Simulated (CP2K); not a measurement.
**Si2H2OF2 (SMILES F[Si]1(F)O[SiH2]1): GFN2-xTB**

Aim: the vertical ionisation energy of Si2H2OF2 at GFN2-xTB, from 2 runs. 

Program for the calculation: CP2K 2026.2.

3 further runs of the same task are left out: 3 set aside as unsound or not needed.

**1. The molecule**

Si2H2OF2 has 7 atoms, charge 0, and is taken as a singlet. SMILES: `F[Si]1(F)O[SiH2]1`. The coordinates come from a PBE0-D4/def2-TZVP relaxation.

Bond lengths: F1–Si2 1.578 Å, Si2–F3 1.578 Å, Si2–O4 1.648 Å, Si2–Si5 2.174 Å, O4–Si5 1.718 Å, Si5–H6 1.482 Å, Si5–H7 1.482 Å. Some angles: F1–Si2–F3 105.1°, F1–Si2–O4 114.7°, F1–Si2–Si5 127.3°, F3–Si2–O4 114.7°, F3–Si2–Si5 127.3°, O4–Si2–Si5 51.2°, Si2–O4–Si5 80.4°, Si2–Si5–O4 48.4°, Si2–Si5–H6 124.7°, Si2–Si5–H7 124.7°.

**2. The energy at GFN2-xTB**

Input file gas.inp:

```
&GLOBAL
  PROJECT gas
  RUN_TYPE ENERGY
  PRINT_LEVEL MEDIUM
&END GLOBAL
&FORCE_EVAL
  METHOD QS
  &DFT
    CHARGE 0
    MULTIPLICITY 1
    &QS
      METHOD XTB
      EPS_DEFAULT 1.0E-10
      &XTB
        GFN_TYPE TBLITE
        &TBLITE
          METHOD GFN2
        &END TBLITE
        CHECK_ATOMIC_CHARGES F
      &END XTB
    &END QS
    &POISSON
      PERIODIC NONE
      POISSON_SOLVER ANALYTIC
    &END POISSON
    &SCF
      SCF_GUESS ATOMIC
      EPS_SCF 1.0E-07
      MAX_SCF 150
      ADDED_MOS 4
      &DIAGONALIZATION
        ALGORITHM STANDARD
      &END DIAGONALIZATION
      &MIXING
        METHOD DIRECT_P_MIXING
        ALPHA 0.4
      &END MIXING
      &SMEAR ON
        METHOD FERMI_DIRAC
        ELECTRONIC_TEMPERATURE [K] 300
      &END SMEAR
    &END SCF
    &PRINT
      &MOMENTS
        PERIODIC F
        REFERENCE COM
        MAX_MOMENT 1
      &END MOMENTS
      &MO ON
        ENERGIES T
        OCCUPATION_NUMBERS T
        NDIGITS 6
        &EACH
          QS_SCF 0
        &END EACH
        ADD_LAST NUMERIC
      &END MO
      &HIRSHFELD OFF
      &END HIRSHFELD
    &END PRINT
  &END DFT
  &SUBSYS
    &CELL
      ABC [angstrom] 9.9 12.5 11.2
      PERIODIC NONE
    &END CELL
    &COORD
      SCALED T
      F    0.52766162   0.37500000   0.64461161
      Si   0.48864141   0.42188800   0.51838839
      F    0.46519697   0.32092800   0.43631696
      O    0.59627778   0.51020000   0.46462054
      Si   0.45402525   0.58865600   0.47259375
      H    0.46437879   0.67907200   0.55766518
      H    0.40372222   0.62659200   0.35538839
    &END COORD
  &END SUBSYS
&END FORCE_EVAL
```

Command:

```sh
OMP_NUM_THREADS=1 cp2k.psmp gas.inp > gas.out
```

Log:

```text
CP2K| version string:                                       CP2K version 2026.2
[...]
 GLOBAL| Method name                                                        CP2K
[...]
 GLOBAL| Run type                                                         ENERGY
[...]
                             - Atoms:                                          7
[...]
                             - Spherical basis functions:                     32
[...]
 Number of electrons:                                                         30
[...]
  *** SCF run converged in    22 steps ***
[...]
  Fermi energy:                                                -0.28907197659588
[...]
 TB_DIPOLE| Moment [Debye]         -3.25774961       2.70278399       0.08094646
 TB_DIPOLE| Derivative [a.u.]       0.00000000       0.00000000       0.00000000
[...]
 ENERGY| Total FORCE_EVAL ( QS ) energy [hartree]            -18.141189488966059
[...]
```

Wall time 0.22 s (1 thread of Arm Neoverse V2, shared host).

**3. The doublet cation**

Input file mol.inp:

```
&FORCE_EVAL
  METHOD QS
  &DFT
    CHARGE 1
    MULTIPLICITY 2
    UNRESTRICTED_KOHN_SHAM T
    &QS
      METHOD XTB
      EPS_DEFAULT 1.0E-10
      &XTB
        GFN_TYPE TBLITE
        &TBLITE
          METHOD GFN2
        &END TBLITE
        CHECK_ATOMIC_CHARGES F
      &END XTB
    &END QS
    &POISSON
      PERIODIC NONE
      POISSON_SOLVER ANALYTIC
    &END POISSON
    &SCF
      SCF_GUESS ATOMIC
      EPS_SCF 1.0E-07
      MAX_SCF 150
      ADDED_MOS 4
      &DIAGONALIZATION
        ALGORITHM STANDARD
      &END DIAGONALIZATION
      &MIXING
        METHOD DIRECT_P_MIXING
        ALPHA 0.4
      &END MIXING
      &SMEAR ON
        METHOD FERMI_DIRAC
        ELECTRONIC_TEMPERATURE [K] 300
        FIXED_MAGNETIC_MOMENT 1.0
      &END SMEAR
    &END SCF
    &PRINT
      &MOMENTS
        PERIODIC F
        REFERENCE COM
        MAX_MOMENT 1
      &END MOMENTS
      &MO ON
        ENERGIES T
        OCCUPATION_NUMBERS T
        NDIGITS 6
        &EACH
          QS_SCF 0
        &END EACH
        ADD_LAST NUMERIC
      &END MO
      &HIRSHFELD OFF
      &END HIRSHFELD
    &END PRINT
  &END DFT
  ! structure
  &SUBSYS
    ! box in angstrom
    &CELL
      ABC 9.9 12.5 11.2
      PERIODIC NONE
    &END CELL
    &COORD
      SCALED T
      F    0.52766162   0.37500000   0.64461161
      Si   0.48864141   0.42188800   0.51838839
      F    0.46519697   0.32092800   0.43631696
      O    0.59627778   0.51020000   0.46462054
      Si   0.45402525   0.58865600   0.47259375
      H    0.46437879   0.67907200   0.55766518
      H    0.40372222   0.62659200   0.35538839
    &END COORD
  &END SUBSYS
&END FORCE_EVAL

&GLOBAL
  PROJECT_NAME mol
  RUN_TYPE ENERGY
  PRINT_LEVEL MEDIUM
&END GLOBAL
```

Command:

```sh
OMP_NUM_THREADS=1 cp2k.psmp -i mol.inp > mol.out 2>&1
```

Log:

```text
CP2K| version string:                                       CP2K version 2026.2
[...]
 GLOBAL| Method name                                                        CP2K
[...]
 GLOBAL| Run type                                                         ENERGY
[...]
                             - Atoms:                                          7
[...]
                             - Spherical basis functions:                     32
[...]
 Number of electrons:                                                         15
[...]
  *** SCF run converged in    22 steps ***
[...]
  Fermi energy:                                                -0.58390354756612
[...]
 TB_DIPOLE| Moment [Debye]         -3.58935678       6.07425422      -0.80785846
 TB_DIPOLE| Derivative [a.u.]       0.00000000       0.00000000       0.00000000
[...]
 ENERGY| Total FORCE_EVAL ( QS ) energy [hartree]            -17.651822272886591
[...]
```

It took 0.24 s on 1 thread of Arm Neoverse V2, shared host.

**4. What came out**

At GFN2-xTB:

| quantity | value |
| --- | --- |
| singlet Si2H2OF2: total energy | -18.14119 Eh |
| singlet Si2H2OF2: dipole moment (from atomic charges alone) | 4.23 D |
| singlet Si2H2OF2: HOMO energy | -10.10 eV |
| singlet Si2H2OF2: LUMO energy | -6.97 eV |
| singlet Si2H2OF2: HOMO–LUMO gap | 3.13 eV |
| singlet Si2H2OF2: dispersion energy | -11.12 kJ/mol |
| doublet cation: total energy | -17.65182 Eh |
| doublet cation: HOMO energy (highest over α and β) | -16.78 eV |
| doublet cation: LUMO energy (lowest over α and β) | -16.54 eV |
| doublet cation: dispersion energy | -9.25 kJ/mol |
| vertical ionisation energy (to the doublet cation) | 13.316 eV |

Removing an electron at fixed nuclei costs 13.32 eV (1285 kJ/mol). xTB total energies overstate such differences by several eV unless an empirical shift is taken off; none is applied here. The dipole (singlet Si2H2OF2) comes from point charges on the atoms alone, without atomic dipoles, so it is partial.
